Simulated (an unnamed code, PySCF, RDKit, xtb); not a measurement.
# CH5FSi3: from the formula to a structure, part 2 of 3

Given the formula CH5FSi3 and nothing else, which arrangement of the atoms is the most stable in the gas at 298.15 K, and what are its properties?

xtb, the unnamed code and PySCF; isolated molecules. The steps go on from the part before.

**7. Ranking at r2SCAN-D4/def2-SVP**

```
 label     spin  r2SCAN-D4/def2-SVP (kcal/mol)  r2SCAN-D4/def2-SVP, relaxed (kcal/mol)   time       note
 c928a  singlet                           15.6                                     0.0   47 s           
 c102a  singlet                            0.0                                     0.4   30 s           
 c718a  singlet                           16.3                                     1.5   46 s           
 c841a  singlet                            6.3                                     6.7   28 s           
c106ar  singlet                            6.5                                    12.8  5.7 s  H-bridged
c043ar  singlet                           14.1                                    20.4   10 s
```

c928a: Bond lengths: C1–Si3 1.903 Å, F2–Si3 1.635 Å, C1–Si4 1.892 Å, Si3–Si5 2.307 Å, Si4–Si5 2.151 Å, Si3–H6 1.491 Å, C1–H7 1.104 Å, C1–H8 1.103 Å, Si4–H9 1.494 Å, Si5–H10 1.487 Å. Some angles: C1–Si3–F2 112.0°, C1–Si3–Si5 90.9°, F2–Si3–Si5 117.5°, Si3–C1–Si4 94.2°, C1–Si4–Si5 96.2°, Si3–Si5–Si4 77.1°, C1–Si3–H6 112.5°, F2–Si3–H6 105.2°, Si5–Si3–H6 118.5°, Si3–C1–H7 112.5°.

c102a: Bond lengths: C1–Si3 1.846 Å, F2–Si3 1.637 Å, C1–Si4 1.741 Å, Si3–Si5 2.367 Å, Si4–Si5 2.319 Å, Si3–H6 1.493 Å, C1–H7 1.096 Å, Si4–H8 1.497 Å, Si5–H9 1.495 Å, Si5–H10 1.494 Å. Some angles: C1–Si3–F2 114.7°, C1–Si3–Si5 91.1°, F2–Si3–Si5 113.8°, Si3–C1–Si4 101.0°, C1–Si4–Si5 95.5°, Si3–Si5–Si4 72.4°, C1–Si3–H6 115.7°, F2–Si3–H6 104.8°, Si5–Si3–H6 117.0°, Si3–C1–H7 128.3°.

c718a: Bond lengths: C1–Si3 1.863 Å, F2–Si3 1.625 Å, Si3–Si4 2.167 Å, C1–Si5 1.931 Å, Si4–Si5 2.343 Å, Si4–H6 1.491 Å, Si5–H7 1.495 Å, Si5–H8 1.495 Å, C1–H9 1.102 Å, C1–H10 1.105 Å. Some angles: C1–Si3–F2 119.2°, C1–Si3–Si4 99.2°, F2–Si3–Si4 140.1°, Si3–C1–Si5 90.9°, Si3–Si4–Si5 73.6°, C1–Si5–Si4 91.6°, Si3–C1–H9 117.8°, Si3–C1–H10 112.7°, Si5–C1–H9 115.4°, Si5–C1–H10 110.4°.

c841a: Bond lengths: F2–Si3 1.635 Å, C1–Si4 1.743 Å, Si3–Si4 2.320 Å, C1–Si5 1.871 Å, Si3–Si5 2.364 Å, Si3–H6 1.493 Å, Si4–H7 1.497 Å, C1–H8 1.097 Å, Si5–H9 1.500 Å, Si5–H10 1.498 Å. Some angles: F2–Si3–Si4 118.8°, F2–Si3–Si5 119.9°, Si4–Si3–Si5 75.0°, C1–Si4–Si3 92.5°, Si4–C1–Si5 104.1°, C1–Si5–Si3 87.9°, F2–Si3–H6 105.9°, Si4–Si3–H6 116.1°, Si5–Si3–H6 119.3°, C1–Si4–H7 126.4°.

**8. Harmonic analysis of the finalists**

The lowest few in one piece go on as finalists (c106ar, c043ar drop out). Harmonic vibrations at r2SCAN-D4/def2-SVP test each finalist and give the zero-point energy and the thermal terms. The first, c928a:

Contents of input.yaml:

```yaml
crystal:
  periodic: [false, false, false]
  atoms:
    - {symbol: C, position_ang: [-0.124330, -0.833623, 0.436696]}
    - {symbol: F, position_ang: [1.591008, -0.048409, -1.813225]}
    - {symbol: Si, position_ang: [0.339683, 0.451943, -0.886836]}
    - {symbol: Si, position_ang: [-1.969921, -0.798835, 0.022426]}
    - {symbol: Si, position_ang: [-1.776210, 0.329467, -1.798351]}
    - {symbol: H, position_ang: [0.785027, 1.745692, -0.293618]}
    - {symbol: H, position_ang: [0.111711, -0.490955, 1.459657]}
    - {symbol: H, position_ang: [0.369084, -1.805627, 0.267835]}
    - {symbol: H, position_ang: [-3.000516, -1.447975, 0.886914]}
    - {symbol: H, position_ang: [-2.690811, 1.026036, -2.740952]}
basis:
  gaussian: {orbitals: def2-SVP}
scf: {lower_state_search: "off"}
phonons: {}
hamiltonian: {xc: r2scan, dispersion: d4}
```

Command:

```
$ dft run input.yaml --threads 2 --pin off --max-ram 4350MiB --events-out events.jsonl --progress --plain --runs-dir runs
```

Output, shortened:

```text
Warning: RAYON_NUM_THREADS=2 ignored (pool sized by the plan → 2); use --threads N
Functional definition: r2SCAN
  name "r2SCAN"
[...]
1184 factors; their error is unknown
[...]
mean field -27454.05449620 eV, -1008.9178937089 hartree, gradient 5.3e-6 eV, S^2 0.000000; 0 other end points of the search recorded, 0 dependent functions left out
[...]
reference -27454.05450649 eV, -1008.9178940871 hartree; 31, 31 occupied and 76, 76 virtual orbitals, 1184 factors
[...]
Atom 9 at    -2.690811     1.026036    -2.740952 Å, force     0.000434     0.000042     0.000134 eV/Å
Dipole moment:    -0.263688    -0.033225     0.284633 e Å
Vibrations: 74.90 193.20 233.73 311.30 327.37 418.26 448.66 570.13 584.44 625.52 635.99 665.51 720.06 818.66 828.88 863.52 920.49 971.81 1366.11 2211.07 2222.65 2251.16 3049.93 3122.24 cm⁻¹, zero-point energy 1.514814 eV
Checks for a lower state left out: stability, starts, cluster_reference, orbital_swaps, neighbouring_geometries, increment
```

Run time: 2.4 min. Hardware: 2 threads of Arm Neoverse V1, shared host.

**9. Thermal terms of the finalists**

At 298.15 K and 1 atm, ideal gas, rigid rotor and harmonic oscillator:

```
label                   SMILES     spin  point group  lowest mode (cm⁻¹)  zero-point (kcal/mol)  G − E (kcal/mol)
c928a   F[Si@@H]1C[SiH]=[SiH]1  singlet           C1                  75                   34.9              14.7
c102a  F[Si@@H]1C=[SiH][SiH2]1  singlet           C1                  97                   33.4              13.3
c718a     F[Si]1=[SiH][SiH2]C1  singlet           C1                  89                   34.9              14.7
c841a  F[Si@@H]1[SiH]=C[SiH2]1  singlet           C1                 104                   33.3              13.3
```

Chiral structures get −RT ln 2 for their mirror image.

**10. The final energy**

Single points at CCSD(T)/def2-SVP + MP2/def2-TZVPP - MP2/def2-SVP on the refined geometries decide the order.

c928a, CCSD(T)/def2-SVP:

Edit input.yaml of step 8 so:

```diff
@@ -14,5 +14,6 @@
 basis:
-  gaussian: {orbitals: def2-SVP}
-scf: {lower_state_search: "off"}
-phonons: {}
-hamiltonian: {xc: r2scan, dispersion: d4}
+  gaussian:
+    orbitals: def2-SVP
+correlation:
+  method: ccsd_t
+  frozen_orbitals: {F: 1, Si: 5, C: 1, H: 0}
```

Command:

```
$ dft run input.yaml --threads 2 --pin off --max-ram 4350MiB --events-out events.jsonl --progress --plain --runs-dir runs
```

Output, shortened:

```text
Warning: RAYON_NUM_THREADS=2 ignored (pool sized by the plan → 2); use --threads N
Functional definition: HF
  name "HF"
[...]
1032 factors; integrals over basis functions are off by at most 1.1e-3 eV
[...]
mean field -27391.57317332 eV, -1006.6217474443 hartree, gradient 2.9e-6 eV, S^2 0.000000; 0 other end points of the search recorded, 0 dependent functions left out; unrestricted orbitals would lower it
17 core orbitals not correlated: weight in the atoms' cores, before any rotation towards them, 1.000 or more for the frozen orbitals, at most 0.000 for the correlated occupied ones
reference -27391.57317332 eV, -1006.6217474443 hartree; 14, 14 occupied and 76, 76 virtual orbitals, 1032 factors
second order -16.48683965 eV of doubles, -0.00000000 eV of singles
cycle   1  -17.25433301 eV  change   -7.7e-1 eV  update   1.1e-1
[...]
cycle  10  -17.87074119 eV  change   -3.5e-6 eV  update   2.1e-5
perturbative correction -0.61459365 eV, -0.0225859001 hartree
Total energy: -27410.05850816 eV, -1007.3010709701 hartree
```

Run time: 7.5 s. Hardware: 2 threads of Arm Neoverse V1, shared host.

**11. c928a at MP2/def2-TZVPP**

Edit input.yaml of step 10 so:

```diff
@@ -14,6 +14,3 @@
 basis:
-  gaussian:
-    orbitals: def2-SVP
-correlation:
-  method: ccsd_t
-  frozen_orbitals: {F: 1, Si: 5, C: 1, H: 0}
+  gaussian: {orbitals: def2-TZVPP}
+correlation: {method: mp2, frozen_orbitals: {F: 1, Si: 5, C: 1, H: 0}}
```

Command:

```
$ dft run input.yaml --threads 2 --pin off --max-ram 4350MiB --events-out events.jsonl --progress --plain --runs-dir runs
```

Output, shortened:

```text
Warning: RAYON_NUM_THREADS=2 ignored (pool sized by the plan → 2); use --threads N
[... 2 set-up lines as earlier in the session ...]
[...]
1513 factors; integrals over basis functions are off by at most 9.4e-4 eV
[...]
mean field -27404.72048578 eV, -1007.1049022655 hartree, gradient 1.8e-6 eV, S^2 0.000000; 0 other end points of the search recorded, 0 dependent functions left out; unrestricted orbitals would lower it
17 core orbitals not correlated: weight in the atoms' cores, before any rotation towards them, 1.000 or more for the frozen orbitals, at most 0.000 for the correlated occupied ones
reference -27404.72048578 eV, -1007.1049022655 hartree; 14, 14 occupied and 227, 227 virtual orbitals, 1513 factors
second order -21.00323842 eV of doubles, -0.00000000 eV of singles
Total energy: -27425.72372419 eV, -1007.8767570408 hartree
```

Wall time 8.4 s (2 threads of Arm Neoverse V1, shared host).

**12. c102a at CCSD(T)/def2-SVP**

Contents of input.yaml:

```yaml
crystal:
  periodic: [false, false, false]
  atoms:
    - symbol: C
      position_ang: [0.621158, -0.973072, -0.472225]
    - symbol: F
      position_ang: [0.214529, 0.995671, -2.611682]
    - symbol: Si
      position_ang: [0.094223, 0.714873, -1.003305]
    - symbol: Si
      position_ang: [-0.853971, -1.575888, 0.228492]
    - symbol: Si
      position_ang: [-2.118588, 0.303147, -0.269275]
    - symbol: H
      position_ang: [0.819776, 1.852061, -0.363000]
    - symbol: H
      position_ang: [1.614735, -1.430507, -0.547439]
    - symbol: H
      position_ang: [-1.020449, -2.861590, 0.976244]
    - symbol: H
      position_ang: [-2.695462, 1.054773, 0.887281]
    - symbol: H
      position_ang: [-3.166928, 0.113077, -1.316393]
basis:
  gaussian:
    orbitals: def2-SVP
correlation:
  method: ccsd_t
  frozen_orbitals: {F: 1, Si: 5, C: 1, H: 0}
```

Command:

```
$ dft run input.yaml --threads 2 --pin off --max-ram 4350MiB --events-out events.jsonl --progress --plain --runs-dir runs
```

Output, shortened:

```text
Warning: RAYON_NUM_THREADS=2 ignored (pool sized by the plan → 2); use --threads N
[... 2 set-up lines as earlier in the session ...]
[...]
1032 factors; integrals over basis functions are off by at most 1.0e-3 eV
[...]
mean field -27391.76437978 eV, -1006.6287741521 hartree, gradient 1.9e-6 eV, S^2 0.000000; 0 other end points of the search recorded, 0 dependent functions left out; unrestricted orbitals would lower it
17 core orbitals not correlated: weight in the atoms' cores, before any rotation towards them, 1.000 or more for the frozen orbitals, at most 0.000 for the correlated occupied ones
reference -27391.76437978 eV, -1006.6287741521 hartree; 14, 14 occupied and 76, 76 virtual orbitals, 1032 factors
second order -16.35547413 eV of doubles, -0.00000000 eV of singles
cycle   1  -17.08968318 eV  change   -7.3e-1 eV  update   1.1e-1
[...]
cycle  10  -17.74638451 eV  change    6.6e-7 eV  update   1.8e-5
perturbative correction -0.60716650 eV, -0.0223129574 hartree
Total energy: -27410.11793080 eV, -1007.3032547115 hartree
```

It took 7.5 s on 2 threads of Arm Neoverse V1, shared host.

For c928a, c102a, c718a, c841a the log finds that unrestricted Hartree-Fock orbitals lie lower, a sign to watch the closed-shell reference there.

**13. Putting it together**

Energies in kcal/mol from c102a; G adds the thermal terms to the CCSD(T)/def2-SVP + MP2/def2-TZVPP - MP2/def2-SVP energy. The columns left of the relaxed level are at the tight-binding geometries.

```
label                   SMILES     spin  GFN2-xTB  HF/STO-3G  r2SCAN-D4/def2-SVP  r2SCAN-D4/def2-SVP, relaxed  HF/def2-SVP  MP2/def2-SVP  CCSD(T)/def2-SVP + MP2/def2-TZVPP - MP2/def2-SVP    G  share at equilibrium     T1
c102a  F[Si@@H]1C=[SiH][SiH2]1  singlet       0.0        0.0                 0.0                          0.0          0.0           0.0                                               0.0  0.0                99.7 %  0.015
c928a   F[Si@@H]1C[SiH]=[SiH]1  singlet      -1.9        9.2                15.6                         -0.4          4.4           1.4                                               2.1  3.5                 0.3 %  0.014
c718a     F[Si]1=[SiH][SiH2]C1  singlet       1.4       -6.1                16.3                          1.1          9.6           4.1                                               3.8  5.3               < 0.1 %  0.016
c841a  F[Si@@H]1[SiH]=C[SiH2]1  singlet      -1.3        4.5                 6.3                          6.4          6.3           6.4                                               5.6  5.5               < 0.1 %  0.015
```

Lowest found: c102a, `F[Si@@H]1C=[SiH][SiH2]1`, a singlet of point group C1. Bond lengths: C1–Si3 1.846 Å, F2–Si3 1.637 Å, C1–Si4 1.741 Å, Si3–Si5 2.367 Å, Si4–Si5 2.319 Å, Si3–H6 1.493 Å, C1–H7 1.096 Å, Si4–H8 1.497 Å, Si5–H9 1.495 Å, Si5–H10 1.494 Å. Some angles: C1–Si3–F2 114.7°, C1–Si3–Si5 91.1°, F2–Si3–Si5 113.8°, Si3–C1–Si4 101.0°, C1–Si4–Si5 95.5°, Si3–Si5–Si4 72.4°, C1–Si3–H6 115.7°, F2–Si3–H6 104.8°, Si5–Si3–H6 117.0°, Si3–C1–H7 128.3°.

```xyz
10

C     0.6212   -0.9731   -0.4722
F     0.2145    0.9957   -2.6117
Si    0.0942    0.7149   -1.0033
Si   -0.8540   -1.5759    0.2285
Si   -2.1186    0.3031   -0.2693
H     0.8198    1.8521   -0.3630
H     1.6147   -1.4305   -0.5474
H    -1.0204   -2.8616    0.9762
H    -2.6955    1.0548    0.8873
H    -3.1669    0.1131   -1.3164
```

**14. Density, orbitals and dipole (PBE0/def2-TZVPD)**

Contents of input.yaml:

```yaml
crystal:
  periodic: [false, false, false]
  atoms:
    - {symbol: C, position_ang: [0.621158, -0.973072, -0.472225]}
    - {symbol: F, position_ang: [0.214529, 0.995671, -2.611682]}
    - {symbol: Si, position_ang: [0.094223, 0.714873, -1.003305]}
    - {symbol: Si, position_ang: [-0.853971, -1.575888, 0.228492]}
    - {symbol: Si, position_ang: [-2.118588, 0.303147, -0.269275]}
    - {symbol: H, position_ang: [0.819776, 1.852061, -0.363000]}
    - {symbol: H, position_ang: [1.614735, -1.430507, -0.547439]}
    - {symbol: H, position_ang: [-1.020449, -2.861590, 0.976244]}
    - {symbol: H, position_ang: [-2.695462, 1.054773, 0.887281]}
    - {symbol: H, position_ang: [-3.166928, 0.113077, -1.316393]}
basis:
  gaussian:
    orbitals: def2-TZVPD
magnetization:
  spin_polarized: false
  initial_magnetization: 0
hamiltonian:
  xc: pbe0
output:
  forces: true
  orbitals: {seedname: orbitals}
```

Command:

```
$ dft run input.yaml --threads 2 --pin off --max-ram 4350MiB --events-out events.jsonl --progress --plain --runs-dir runs
```

Output, shortened:

```text
Warning: RAYON_NUM_THREADS=2 ignored (pool sized by the plan → 2); use --threads N
Functional definition: PBE0
  name "PBE0"
[...]
1514 factors; their error is unknown
[...]
mean field -27457.13917728 eV, -1009.0312536475 hartree, gradient 3.4e-5 eV, S^2 0.000000; 0 other end points of the search recorded, 0 dependent functions left out
[...]
reference -27457.13922238 eV, -1009.0312553052 hartree; 31, 31 occupied and 220, 220 virtual orbitals, 1514 factors
[...]
Atom 5 at     0.819776     1.852061    -0.363000 Å, force    -0.044660    -0.091288    -0.087263 eV/Å
Atom 6 at     1.614735    -1.430507    -0.547439 Å, force    -0.356178     0.172213     0.030699 eV/Å
Atom 7 at    -1.020449    -2.861590     0.976244 Å, force     0.024141     0.095508    -0.061194 eV/Å
Atom 8 at    -2.695462     1.054773     0.887281 Å, force     0.051453    -0.074095    -0.106931 eV/Å
Atom 9 at    -3.166928     0.113077    -1.316393 Å, force     0.080513     0.012633     0.111405 eV/Å
Dipole moment:    -0.188449    -0.277893     0.422209 e Å
```

It took 11 s on 2 threads of Arm Neoverse V1, shared host; peak memory 0.83 GiB.

**15. Frequencies after a tight-binding relaxation (GFN2-xTB)**

Contents of start.xyz:

```xyz
10
c102a
C      0.621158    -0.973072    -0.472225
F      0.214529     0.995671    -2.611682
Si     0.094223     0.714873    -1.003305
Si    -0.853971    -1.575888     0.228492
Si    -2.118588     0.303147    -0.269275
H      0.819776     1.852061    -0.363000
H      1.614735    -1.430507    -0.547439
H     -1.020449    -2.861590     0.976244
H     -2.695462     1.054773     0.887281
H     -3.166928     0.113077    -1.316393
```

Command:

```
$ xtb start.xyz --gfn 2 --ohess tight
```

Output, shortened:

```text
[...]
         ::                     SUMMARY                     ::
         :::::::::::::::::::::::::::::::::::::::::::::::::::::
         :: total energy             -14.563017764716 Eh    ::
         :: gradient norm              0.000135243976 Eh/a0 ::
         :: HOMO-LUMO gap              2.381157711234 eV    ::
         ::.................................................::
         :: SCC energy               -14.677207093177 Eh    ::
         :: -> isotropic ES            0.039683387471 Eh    ::
         :: -> anisotropic ES          0.000703104824 Eh    ::
         :: -> anisotropic XC         -0.001254761209 Eh    ::
         :: -> dispersion             -0.008291962772 Eh    ::
         :: repulsion energy           0.114189328462 Eh    ::
         :: add. restraining           0.000000000000 Eh    ::
         :: total charge               0.000000000000 e     ::
         :::::::::::::::::::::::::::::::::::::::::::::::::::::
[...]
          | TOTAL ENERGY              -14.563017764876 Eh   |
          | TOTAL ENTHALPY            -14.504405592548 Eh   |
          | TOTAL FREE ENERGY         -14.545130871713 Eh   |
          | GRADIENT NORM               0.000135686307 Eh/α |
[...]
```

(Continued in part 3 of 3.)
